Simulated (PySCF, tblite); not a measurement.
# C₄H₅B: metal-cation adducts, NMR shifts, part 2 of 3

tblite 0.8.0 and PySCF 2.14.0. Atoms count from 0. Earlier steps stand in the parts before.

### Step 11. Harmonic vibrations with GFN2-xTB

Job settings and geometry (Å):

```
{"job": {"kind": "ir", "xc": "GFN2-xTB", "basis": "xTB"}, "charge": 1, "multiplicity": 1}
B     -0.070682     1.198574     0.281839
C     -1.259627     0.130669     0.281768
C     -0.591567    -1.005108    -0.177457
C      0.874979    -0.888095    -0.066933
C      1.239421     0.352899     0.310158
H     -0.194927     2.274340    -0.138442
H     -2.280713     0.316012    -0.059965
H     -1.043625    -1.788352    -0.783017
H      1.530645    -1.705750    -0.321120
H      2.266635     0.654652     0.418559
Ag    -1.476299    -1.052451     2.156362
```

The log of the run:

```text
mode    cm-1     km/mol
  1      33.3      2.26
  2      92.4      1.95
  3     174.9     13.08
  4     274.2      7.40
  5     366.9     13.05
  6     576.8      7.15
  7     677.3     62.32
  8     681.4     20.07
  9     776.1    101.41
 10     798.8      7.67
 11     826.8     30.93
 12     873.0     25.20
 13     897.9     23.13
 14     912.4     31.98
 15     995.9      2.49
 16    1045.3      5.41
 17    1054.4     17.12
 18    1090.3      8.74
 19    1204.3      3.92
 20    1271.2     32.31
 21    1369.9     62.53
 22    1548.9     25.24
 23    2721.0      5.25
 24    2932.5      0.33
 25    2974.9      0.95
 26    3099.4      0.34
 27    3135.6      0.74
ZPE 193.828  H(298)-E 214.245  G(298)-E 109.357 kJ/mol  S 351.80 J/(mol K)
```

Which atoms move in the most intense modes:

| cm⁻¹ | km/mol | atoms |
| --- | --- | --- |
| 677 | 62.3 | B0 29 %, H5 24 %, C4 18 %, C1 14 % |
| 776 | 101.4 | H7 27 %, H8 18 %, H6 13 % |
| 827 | 30.9 | H5 32 %, C1 25 %, H6 15 %, B0 14 % |
| 873 | 25.2 | H5 21 %, H8 16 %, B0 15 %, H9 11 % |
| 912 | 32.0 | H9 29 %, H8 19 %, H6 16 % |
| 1271 | 32.3 | C3 20 %, H8 19 %, H9 16 %, C2 12 % |
| 1370 | 62.5 | C2 50 %, C1 34 % |
| 1549 | 25.2 | C3 48 %, C4 43 % |

### Step 12. Optimising the geometry at PBE0-D3(BJ)/def2-SVP

This step treats C₄H₅AgB+, `B1C=CC=C1.[Ag+]`.

The job, as its differences from that of step 11:

```diff
@@ -1,2 +1,2 @@
-{"job": {"kind": "ir", "xc": "GFN2-xTB", "basis": "xTB"}, "charge": 1, "multiplicity": 1}
+{"job": {"xc": "PBE0", "basis": "def2-SVP", "d3": "d3bj", "grid": 1, "kind": "geom"}, "charge": 1, "multiplicity": 1}
 B     -0.070682     1.198574     0.281839
```

The log of the run:

```text
step   0  E = -326.57671833  max force = 0.023859
step   1  E = -326.57960513  max force = 0.004517
step   2  E = -326.57944157  max force = 0.008540
step   3  E = -326.57992087  max force = 0.001965
step   4  E = -326.57996022  max force = 0.003216
step   5  E = -326.58010934  max force = 0.001245
step   6  E = -326.58023114  max force = 0.000776
step   7  E = -326.58025895  max force = 0.000509
step   8  E = -326.58027174  max force = 0.000368
optimisation converged
```

Run time: 86 s. Hardware: 1 thread of Intel Xeon Platinum 8259CL at 2.50GHz, shared host; peak memory 0.52 GiB.

Along the way: (the energy doesn't fall at every step)

| step | energy from step 0 (eV) | largest force component (eV/Å) |
| --- | --- | --- |
| 0 | 0.0000 | 1.2269 |
| 1 | -0.0786 | 0.2323 |
| 2 | -0.0741 | 0.4391 |
| 3 | -0.0871 | 0.1010 |
| 4 | -0.0882 | 0.1654 |
| 5 | -0.0923 | 0.0640 |
| 6 | -0.0956 | 0.0399 |
| 7 | -0.0963 | 0.0262 |
| 8 | -0.0967 | 0.0189 |

Distances of close pairs at the start and the end, largest changes first:

| bond | before (Å) | after (Å) | change (Å) |
| --- | --- | --- | --- |
| C2–Ag10 | 2.496 | 2.735 | +0.238 |
| B0–H5 | 1.162 | 1.200 | +0.039 |
| C1–Ag10 | 2.227 | 2.203 | -0.025 |
| B0–C4 | 1.560 | 1.580 | +0.020 |
| C4–H9 | 1.076 | 1.092 | +0.016 |
| C3–H8 | 1.078 | 1.093 | +0.015 |
| C2–H7 | 1.088 | 1.099 | +0.011 |
| C3–C4 | 1.347 | 1.352 | +0.005 |

The final coordinates are the input of the step that follows.

| at the end point | value |
| --- | --- |
| point group (found at 0.08 Å tolerance) | C1 |
| rotational constants (GHz, main isotopes) | 5.362, 1.283, 1.239 |

### Step 13. Single point (C4H5AgB+): wB97X-D3(BJ)/def2-TZVP

Geometry: PBE0-D3(BJ)/def2-SVP.

Job settings and geometry (Å):

```
{"job": {"kind": "sp", "xc": "wB97X", "basis": "def2-TZVP", "d3": "d3bj", "grid": 2}, "charge": 1, "multiplicity": 1}
B     -0.072136     1.160740     0.276837
C     -1.249549     0.080668     0.232760
C     -0.553924    -1.033370    -0.234595
C      0.915877    -0.924642    -0.112382
C      1.269656     0.327396     0.256810
H     -0.219409     2.334405     0.073307
H     -2.279627     0.246521    -0.107545
H     -1.022953    -1.869313    -0.771965
H      1.580059    -1.761683    -0.343396
H      2.302266     0.652618     0.396550
Ag    -1.679431    -0.722385     2.238378
```

The log of the run:

```text
coarse grid: 46472 points
cycle   1  E = -325.0195060867  dE = -7.636e+00  |g| = 3.253e+00  |ddm| = 1.126e+01
cycle   2  E = -289.6109479190  dE =  3.541e+01  |g| = 7.458e+00  |ddm| = 3.486e+01
cycle   3  E = -325.5139901880  dE = -3.590e+01  |g| = 2.069e+00  |ddm| = 3.455e+01
cycle   4  E = -326.8903614106  dE = -1.376e+00  |g| = 1.193e+00  |ddm| = 8.263e+00
cycle   5  E = -327.1446100656  dE = -2.542e-01  |g| = 3.499e-01  |ddm| = 1.194e+00
cycle   6  E = -327.1720980203  dE = -2.749e-02  |g| = 1.381e-01  |ddm| = 4.505e-01
cycle   7  E = -327.1780572203  dE = -5.959e-03  |g| = 4.813e-02  |ddm| = 2.402e-01
cycle   8  E = -327.1790379478  dE = -9.807e-04  |g| = 1.650e-02  |ddm| = 1.342e-01
cycle   9  E = -327.1791260817  dE = -8.813e-05  |g| = 6.644e-03  |ddm| = 2.150e-02
cycle  10  E = -327.1791609505  dE = -3.487e-05  |g| = 2.728e-03  |ddm| = 1.624e-02
cycle  11  E = -327.1791709330  dE = -9.982e-06  |g| = 1.588e-03  |ddm| = 1.031e-02
final grid: 97344 points
cycle  12  E = -327.1791438403  dE = -2.037e-06  |g| = 1.144e-03  |ddm| = 4.290e-03
cycle  13  E = -327.1791446447  dE = -8.044e-07  |g| = 1.206e-03  |ddm| = 2.564e-03
cycle  14  E = -327.1791450994  dE = -4.546e-07  |g| = 3.630e-04  |ddm| = 1.142e-03
cycle  15  E = -327.1791454677  dE = -3.683e-07  |g| = 1.966e-04  |ddm| = 2.337e-03
cycle  16  E = -327.1791454970  dE = -2.929e-08  |g| = 2.257e-05  |ddm| = 6.508e-04
cycle  17  E = -327.1791454974  dE = -4.185e-10  |g| = 1.099e-05  |ddm| = 6.449e-05
converged SCF energy = -327.1791454974
```

It took 23 s on 1 thread of Intel Xeon Platinum 8259CL at 2.50GHz, shared host; peak memory 1 GiB.

### Step 14. Geometry optimisation with GFN2-xTB

This step treats C4H5BMg (+2), `B1C=CC=C1.[Mg+2]`.

Job settings and geometry (Å):

```
{"job": {"kind": "relax", "xc": "GFN2-xTB", "basis": "xTB"}, "charge": 2, "multiplicity": 1}
B     -0.066400     1.278000     0.107800
C     -1.273700     0.268600    -0.167200
C     -0.667900    -0.961500    -0.187200
C      0.806400    -0.859800    -0.006700
C      1.220100     0.388300     0.207400
H     -0.172200     2.482600     0.212700
H     -2.333700     0.432000    -0.279100
H     -1.182200    -1.901500    -0.348300
H      1.448000    -1.777200     0.004900
H      2.256000     0.668100     0.365800
Mg    -2.151900     0.160100     1.913400
```

The log of the run:

```text
step      E/eV     max force
  0    -318.57991    3.418
  1    -318.81293    1.663
  2    -318.90061    1.006
  3    -318.97041    0.952
  4    -319.07510    0.967
  5    -319.11604    0.747
  6    -319.14984    0.404
  7    -319.16243    0.398
  8    -319.17932    0.268
  9    -319.18665    0.205
 10    -319.19106    0.183
 11    -319.19540    0.188
 12    -319.20013    0.189
 13    -319.20352    0.136
 14    -319.20547    0.124
 15    -319.20691    0.103
 16    -319.20844    0.145
 17    -319.21031    0.144
 18    -319.21231    0.106
 19    -319.21406    0.108
 20    -319.21543    0.108
 21    -319.21651    0.096
 22    -319.21740    0.098
 23    -319.21812    0.074
 24    -319.21864    0.057
 25    -319.21899    0.048
 26    -319.21922    0.038
 27    -319.21941    0.041
 28    -319.21956    0.029
 29    -319.21968    0.029
 30    -319.21978    0.026
 31    -319.21990    0.033
 32    -319.22006    0.037
 33    -319.22029    0.043
 34    -319.22068    0.069
 35    -319.22143    0.098
 36    -319.22302    0.149
 37    -319.22560    0.259
 38    -319.22985    0.280
 39    -319.24030    0.251
 40    -319.24345    0.161
 41    -319.23895    0.569
 42    -319.25064    0.194
 43    -319.25410    0.176
 44    -319.26310    0.365
 45    -319.26726    0.172
 46    -319.26921    0.167
 47    -319.27442    0.199
 48    -319.27762    0.134
 49    -319.28187    0.200
 50    -319.28457    0.212
 51    -319.28844    0.172
 52    -319.29248    0.192
 53    -319.29743    0.208
 54    -319.30231    0.219
 55    -319.30780    0.237
 56    -319.31424    0.247
 57    -319.32081    0.199
 58    -319.32537    0.159
 59    -319.32761    0.123
 60    -319.32852    0.070
 61    -319.32907    0.055
 62    -319.32955    0.059
 63    -319.32994    0.053
 64    -319.33028    0.047
 65    -319.33051    0.028
 66    -319.33061    0.015
 67    -319.33064    0.015
 68    -319.33066    0.016
 69    -319.33071    0.016
 70    -319.33077    0.016
 71    -319.33084    0.017
 72    -319.33089    0.019
 73    -319.33094    0.019
 74    -319.33099    0.021
 75    -319.33103    0.018
 76    -319.33105    0.015
 77    -319.33107    0.014
 78    -319.33109    0.015
 79    -319.33112    0.014
 80    -319.33115    0.010
```

Step by step: (not every step is listed)

| step | energy from step 0 (eV) | largest force (eV/Å) |
| --- | --- | --- |
| 0 | 0.0000 | 3.4183 |
| 1 | -0.2330 | 1.6629 |
| 2 | -0.3207 | 1.0061 |
| 3 | -0.3905 | 0.9522 |
| 4 | -0.4952 | 0.9668 |
| 5 | -0.5361 | 0.7473 |
| 6 | -0.5699 | 0.4036 |
| 7 | -0.5825 | 0.3981 |
| 8 | -0.5994 | 0.2680 |
| 14 | -0.6256 | 0.1241 |
| 20 | -0.6355 | 0.1077 |
| 26 | -0.6393 | 0.0385 |
| 32 | -0.6402 | 0.0367 |
| 38 | -0.6499 | 0.2796 |
| 44 | -0.6832 | 0.3653 |
| 50 | -0.7047 | 0.2125 |
| 56 | -0.7343 | 0.2468 |
| 62 | -0.7496 | 0.0595 |
| 68 | -0.7508 | 0.0160 |
| 74 | -0.7511 | 0.0207 |
| 75 | -0.7511 | 0.0180 |
| 76 | -0.7511 | 0.0153 |
| 77 | -0.7512 | 0.0139 |
| 78 | -0.7512 | 0.0145 |
| 79 | -0.7512 | 0.0144 |
| 80 | -0.7512 | 0.0096 |

Close pairs (by a distance rule), those that changed most:

| bond | before (Å) | after (Å) | change (Å) |
| --- | --- | --- | --- |
| H6–Mg10 | 2.217 | 2.616 | +0.399 |
| C1–Mg10 | 2.261 | 2.184 | -0.077 |
| C2–C3 | 1.489 | 1.417 | -0.072 |
| C1–C2 | 1.371 | 1.435 | +0.064 |
| C3–C4 | 1.332 | 1.389 | +0.057 |
| B0–H5 | 1.214 | 1.173 | -0.041 |
| C3–H8 | 1.120 | 1.090 | -0.030 |
| B0–C4 | 1.567 | 1.539 | -0.028 |

The end geometry stands in the next job.

### Step 15. Harmonic vibrations with GFN2-xTB

Job settings and geometry (Å):

```
{"job": {"kind": "ir", "xc": "GFN2-xTB", "basis": "xTB"}, "charge": 2, "multiplicity": 1}
B     -0.081528     1.246671     0.094959
C     -1.361174     0.258145     0.237143
C     -0.637374    -0.896221    -0.213655
C      0.751964    -0.872614     0.063570
C      1.147335     0.397217     0.465046
H     -0.116961     2.189213    -0.602289
H     -2.335617     0.454379    -0.246314
H     -1.084784    -1.630810    -0.896756
H      1.423235    -1.706243    -0.140990
H      2.168464     0.646554     0.741355
Mg    -1.991243     0.091436     2.321475
```

The log of the run:

```text
mode    cm-1     km/mol
  1     100.7      3.95
  2     125.4      6.97
  3     225.8      2.67
  4     276.7     21.76
  5     364.6     29.92
  6     506.1      3.34
  7     645.8     52.03
  8     676.2     12.05
  9     758.1     33.86
 10     787.8     66.54
 11     814.6      4.62
 12     875.2     11.47
 13     904.5     29.05
 14     930.8     23.12
 15     999.2     30.83
 16    1019.6      4.71
 17    1053.0      8.67
 18    1078.3      5.12
 19    1128.8     23.68
 20    1216.6     11.55
 21    1321.6     38.82
 22    1392.1    109.38
 23    2591.0     68.57
 24    2784.9     62.47
 25    2881.1    102.66
 26    2982.4    139.36
 27    3020.9    133.03
ZPE 188.184  H(298)-E 208.098  G(298)-E 108.647 kJ/mol  S 333.56 J/(mol K)
```

Hardware: 1 thread of Intel Xeon Platinum 8259CL at 2.50GHz, shared host.

The strongest bands and the atoms that carry them (share of the mass-weighted mode):

| cm⁻¹ | km/mol | atoms |
| --- | --- | --- |
| 646 | 52.0 | H5 47 %, B0 23 %, C1 11 % |
| 788 | 66.5 | C1 20 %, H8 13 %, H6 13 %, H9 12 % |
| 1392 | 109.4 | C3 52 %, C4 36 % |
| 2591 | 68.6 | H5 91 % |
| 2785 | 62.5 | H6 91 % |
| 2881 | 102.7 | H7 91 % |
| 2982 | 139.4 | H8 88 % |
| 3021 | 133.0 | H9 88 % |

### Step 16. Optimising the geometry at PBE0-D3(BJ)/def2-SVP

This step treats C₄H₅BMg (+2), `B1C=CC=C1.[Mg+2]`.

The job, as its differences from that of step 15:

```diff
@@ -1,2 +1,2 @@
-{"job": {"kind": "ir", "xc": "GFN2-xTB", "basis": "xTB"}, "charge": 2, "multiplicity": 1}
+{"job": {"xc": "PBE0", "basis": "def2-SVP", "d3": "d3bj", "grid": 1, "kind": "geom"}, "charge": 2, "multiplicity": 1}
 B     -0.081528     1.246671     0.094959
```

The log of the run:

```text
step   0  E = -379.08943104  max force = 0.018540
step   1  E = -379.09374675  max force = 0.007519
step   2  E = -379.09393576  max force = 0.003275
step   3  E = -379.09407351  max force = 0.002489
step   4  E = -379.09407896  max force = 0.003932
step   5  E = -379.09417374  max force = 0.001114
step   6  E = -379.09419672  max force = 0.000632
step   7  E = -379.09420482  max force = 0.000266
optimisation converged
```

It took 44 s on 1 thread of Intel Xeon Platinum 8259CL at 2.50GHz, shared host; peak memory 0.65 GiB.

The steps of the relaxation:

| step | energy from step 0 (eV) | largest force component (eV/Å) |
| --- | --- | --- |
| 0 | 0.0000 | 0.9534 |
| 1 | -0.1174 | 0.3866 |
| 2 | -0.1226 | 0.1684 |
| 3 | -0.1263 | 0.1280 |
| 4 | -0.1265 | 0.2022 |
| 5 | -0.1291 | 0.0573 |
| 6 | -0.1297 | 0.0325 |
| 7 | -0.1299 | 0.0137 |

Close pairs (by a distance rule), those that changed most:

| bond | before (Å) | after (Å) | change (Å) |
| --- | --- | --- | --- |
| C1–Mg10 | 2.184 | 2.115 | -0.069 |
| B0–H5 | 1.173 | 1.201 | +0.028 |
| C2–C3 | 1.417 | 1.435 | +0.018 |
| B0–C4 | 1.539 | 1.553 | +0.014 |
| C3–C4 | 1.389 | 1.375 | -0.014 |
| C4–H9 | 1.087 | 1.095 | +0.008 |
| C3–H8 | 1.090 | 1.096 | +0.006 |
| C2–H7 | 1.098 | 1.102 | +0.004 |

The end geometry stands in the next job.

| at the end point | value |
| --- | --- |
| point group (found at 0.08 Å tolerance) | C1 |
| rotational constants (GHz, main isotopes) | 6.233, 2.161, 1.984 |

### Step 17. Single point (C₄H₅BMg (+2)): wB97X-D3(BJ)/def2-TZVP

Geometry: PBE0-D3(BJ)/def2-SVP.

Job settings and geometry (Å):

```
{"job": {"kind": "sp", "xc": "wB97X", "basis": "def2-TZVP", "d3": "d3bj", "grid": 2}, "charge": 2, "multiplicity": 1}
B     -0.070796     1.208949     0.108905
C     -1.357975     0.235593     0.287287
C     -0.615451    -0.906293    -0.162457
C      0.794442    -0.911483     0.104575
C      1.198697     0.366554     0.412049
H     -0.162243     2.237045    -0.504344
H     -2.253940     0.429596    -0.332962
H     -1.065150    -1.656126    -0.833234
H      1.429989    -1.787660    -0.064419
H      2.234281     0.660986     0.609744
Mg    -2.260914     0.304034     2.198723
```

The log of the run:

```text
coarse grid: 10160 points
cycle   1  E = -379.7248804503  dE =  1.762e+00  |g| = 4.234e-01  |ddm| = 2.659e+00
cycle   2  E = -379.7766548391  dE = -5.177e-02  |g| = 3.365e-01  |ddm| = 7.960e-01
cycle   3  E = -379.8038044101  dE = -2.715e-02  |g| = 6.742e-02  |ddm| = 2.683e-01
cycle   4  E = -379.8054522748  dE = -1.648e-03  |g| = 2.951e-02  |ddm| = 1.233e-01
cycle   5  E = -379.8057352448  dE = -2.830e-04  |g| = 7.928e-03  |ddm| = 4.228e-02
cycle   6  E = -379.8057712749  dE = -3.603e-05  |g| = 2.806e-03  |ddm| = 1.635e-02
cycle   7  E = -379.8057780096  dE = -6.735e-06  |g| = 1.131e-03  |ddm| = 8.132e-03
final grid: 94432 points
cycle   8  E = -379.7953519079  dE = -3.878e-05  |g| = 2.624e-03  |ddm| = 4.063e-02
cycle   9  E = -379.7953533950  dE = -1.487e-06  |g| = 1.771e-03  |ddm| = 4.894e-03
cycle  10  E = -379.7953541602  dE = -7.652e-07  |g| = 3.342e-04  |ddm| = 1.392e-03
cycle  11  E = -379.7953542429  dE = -8.271e-08  |g| = 1.633e-04  |ddm| = 7.356e-04
cycle  12  E = -379.7953542609  dE = -1.805e-08  |g| = 6.510e-05  |ddm| = 3.212e-04
cycle  13  E = -379.7953542664  dE = -5.428e-09  |g| = 1.942e-05  |ddm| = 2.342e-04
converged SCF energy = -379.7953542664
```

Wall time 14 s (1 thread of Intel Xeon Platinum 8259CL at 2.50GHz, shared host); peak memory 0.97 GiB.

### Step 18. Optimising the geometry with GFN2-xTB

This step treats C4H5BNa+, `B1C=CC=C1.[Na+]`.

Job settings and geometry (Å):

```
{"job": {"kind": "relax", "xc": "GFN2-xTB", "basis": "xTB"}, "charge": 1, "multiplicity": 1}
B     -0.066400     1.278000     0.107800
C     -1.273700     0.268600    -0.167200
C     -0.667900    -0.961500    -0.187200
C      0.806400    -0.859800    -0.006700
C      1.220100     0.388300     0.207400
H     -0.172200     2.482600     0.212700
H     -2.333700     0.432000    -0.279100
H     -1.182200    -1.901500    -0.348300
H      1.448000    -1.777200     0.004900
H      2.256000     0.668100     0.365800
Na    -2.254900     0.148900     2.154600
```

The log of the run:

```text
step      E/eV     max force
  0    -328.99511    2.067
  1    -329.07753    1.075
  2    -329.10708    0.542
  3    -329.12839    0.472
  4    -329.15163    0.434
  5    -329.16039    0.259
  6    -329.16656    0.206
  7    -329.17191    0.213
  8    -329.17644    0.245
  9    -329.17891    0.142
 10    -329.18058    0.110
 11    -329.18231    0.160
 12    -329.18427    0.145
 13    -329.18557    0.085
 14    -329.18619    0.077
 15    -329.18664    0.068
 16    -329.18725    0.078
 17    -329.18801    0.090
 18    -329.18882    0.094
 19    -329.18967    0.102
 20    -329.19069    0.101
 21    -329.19195    0.115
 22    -329.19325    0.102
 23    -329.19418    0.080
 24    -329.19479    0.092
 25    -329.19539    0.085
 26    -329.19619    0.081
 27    -329.19719    0.086
 28    -329.19848    0.108
 29    -329.20039    0.153
 30    -329.20389    0.221
 31    -329.20916    0.283
 32    -329.21495    0.251
 33    -329.21796    0.435
 34    -329.22469    0.248
 35    -329.22754    0.173
 36    -329.23048    0.184
 37    -329.23323    0.241
 38    -329.23625    0.214
 39    -329.23883    0.156
 40    -329.24088    0.117
 41    -329.24203    0.099
 42    -329.24267    0.061
 43    -329.24305    0.051
 44    -329.24328    0.076
 45    -329.24356    0.060
 46    -329.24395    0.059
 47    -329.24492    0.134
 48    -329.24593    0.178
 49    -329.24826    0.215
 50    -329.25266    0.234
 51    -329.25888    0.292
 52    -329.26567    0.330
 53    -329.27561    0.336
 54    -329.28659    0.383
 55    -329.29273    0.332
 56    -329.29963    0.296
 57    -329.31274    0.364
 58    -329.31817    0.255
 59    -329.32341    0.129
 60    -329.32521    0.128
 61    -329.32608    0.248
 62    -329.32868    0.182
 63    -329.33051    0.113
 64    -329.33329    0.125
 65    -329.33527    0.152
 66    -329.33879    0.178
 67    -329.34240    0.165
 68    -329.34635    0.141
 69    -329.34867    0.162
 70    -329.35076    0.165
 71    -329.35365    0.161
 72    -329.35779    0.190
 73    -329.36249    0.221
 74    -329.36654    0.207
 75    -329.36966    0.152
 76    -329.37159    0.103
 77    -329.37257    0.082
 78    -329.37299    0.065
 79    -329.37324    0.045
 80    -329.37349    0.041
 81    -329.37375    0.047
 82    -329.37392    0.036
 83    -329.37399    0.024
 84    -329.37402    0.018
 85    -329.37405    0.021
 86    -329.37410    0.026
 87    -329.37416    0.029
 88    -329.37420    0.019
 89    -329.37422    0.011
 90    -329.37423    0.011
 91    -329.37424    0.009
```

Hardware: 1 thread of Intel Xeon Platinum 8259CL at 2.50GHz, shared host.

Relaxation path: (not every step is listed)

| step | energy from step 0 (eV) | largest force (eV/Å) |
| --- | --- | --- |
| 0 | 0.0000 | 2.0672 |
| 1 | -0.0824 | 1.0754 |
| 2 | -0.1120 | 0.5423 |
| 3 | -0.1333 | 0.4724 |
| 4 | -0.1565 | 0.4336 |
| 5 | -0.1653 | 0.2585 |
| 6 | -0.1714 | 0.2063 |
| 7 | -0.1768 | 0.2129 |
| 8 | -0.1813 | 0.2449 |
| 15 | -0.1915 | 0.0683 |
| 22 | -0.1981 | 0.1024 |
| 29 | -0.2053 | 0.1529 |
| 36 | -0.2354 | 0.1841 |
| 43 | -0.2479 | 0.0510 |
| 50 | -0.2575 | 0.2344 |
| 57 | -0.3176 | 0.3636 |
| 64 | -0.3382 | 0.1254 |
| 71 | -0.3585 | 0.1613 |
| 78 | -0.3779 | 0.0647 |
| 85 | -0.3789 | 0.0214 |
| 86 | -0.3790 | 0.0255 |
| 87 | -0.3791 | 0.0294 |
| 88 | -0.3791 | 0.0192 |
| 89 | -0.3791 | 0.0112 |
| 90 | -0.3791 | 0.0108 |
| 91 | -0.3791 | 0.0092 |

Distances of close pairs at the start and the end, largest changes first:

| bond | before (Å) | after (Å) | change (Å) |
| --- | --- | --- | --- |
| C4–Na10 | 3.991 | 2.511 | -1.480 |
| C3–Na10 | 3.881 | 2.575 | -1.306 |
| H6–Na10 | 2.451 | 3.264 | +0.813 |
| B0–Na10 | 3.202 | 2.727 | -0.476 |
| C2–Na10 | 3.039 | 2.575 | -0.464 |
| B0–H5 | 1.214 | 1.165 | -0.049 |
| C3–H8 | 1.120 | 1.083 | -0.036 |
| B0–C1 | 1.598 | 1.565 | -0.033 |

The final coordinates are the input of the step that follows.

### Step 19. Harmonic vibrations with GFN2-xTB

Job settings and geometry (Å):

```
{"job": {"kind": "ir", "xc": "GFN2-xTB", "basis": "xTB"}, "charge": 1, "multiplicity": 1}
B     -0.177798     1.304686     0.094046
C     -1.406936     0.364448    -0.138340
C     -0.838864    -0.851439    -0.245811
C      0.576161    -0.843724     0.217637
C      0.958236     0.376684     0.638667
H      0.013150     2.287215    -0.502217
H     -2.391136     0.575509    -0.532279
H     -1.277522    -1.723181    -0.716426
H      1.216963    -1.709025     0.097597
H      1.982463     0.598886     0.903206
Na    -0.875440    -0.213525     2.248635
```

The log of the run:

```text
mode    cm-1     km/mol
  1      94.5      3.64
  2     127.6      3.95
  3     201.4     14.33
  4     242.4     19.17
  5     310.9      1.01
  6     562.5      8.24
  7     678.5      0.01
  8     684.4     92.32
  9     763.2      4.85
 10     772.0    159.10
 11     834.7      3.87
 12     882.9      8.07
 13     883.9      2.22
 14     906.9      7.28
 15     997.8      3.21
 16    1059.2     28.86
 17    1077.5     10.03
 18    1089.1      3.79
 19    1222.7      0.02
 20    1282.6     20.67
 21    1522.4     13.07
 22    1563.7      0.58
 23    2685.0     16.91
 24    3018.5      1.56
 25    3030.9      3.56
 26    3068.4      0.23
 27    3073.5      8.26
ZPE 195.214  H(298)-E 215.321  G(298)-E 116.045 kJ/mol  S 332.97 J/(mol K)
```

Which atoms move in the most intense modes:

| cm⁻¹ | km/mol | atoms |
| --- | --- | --- |
| 201 | 14.3 | Na10 72 % |
| 242 | 19.2 | H5 40 %, C4 15 %, C1 15 %, B0 14 % |
| 684 | 92.3 | B0 32 %, H5 31 %, C1 14 %, C4 14 % |
| 772 | 159.1 | H8 20 %, H7 19 %, H9 12 %, H6 11 % |
| 1059 | 28.9 | B0 47 %, H5 15 % |
| 1283 | 20.7 | C2 15 %, C3 15 %, H7 13 %, H8 13 % |
| 1522 | 13.1 | C3 25 %, C2 25 %, C4 24 %, C1 24 % |
| 2685 | 16.9 | H5 92 % |

(Part 2 of 3 ends here.)
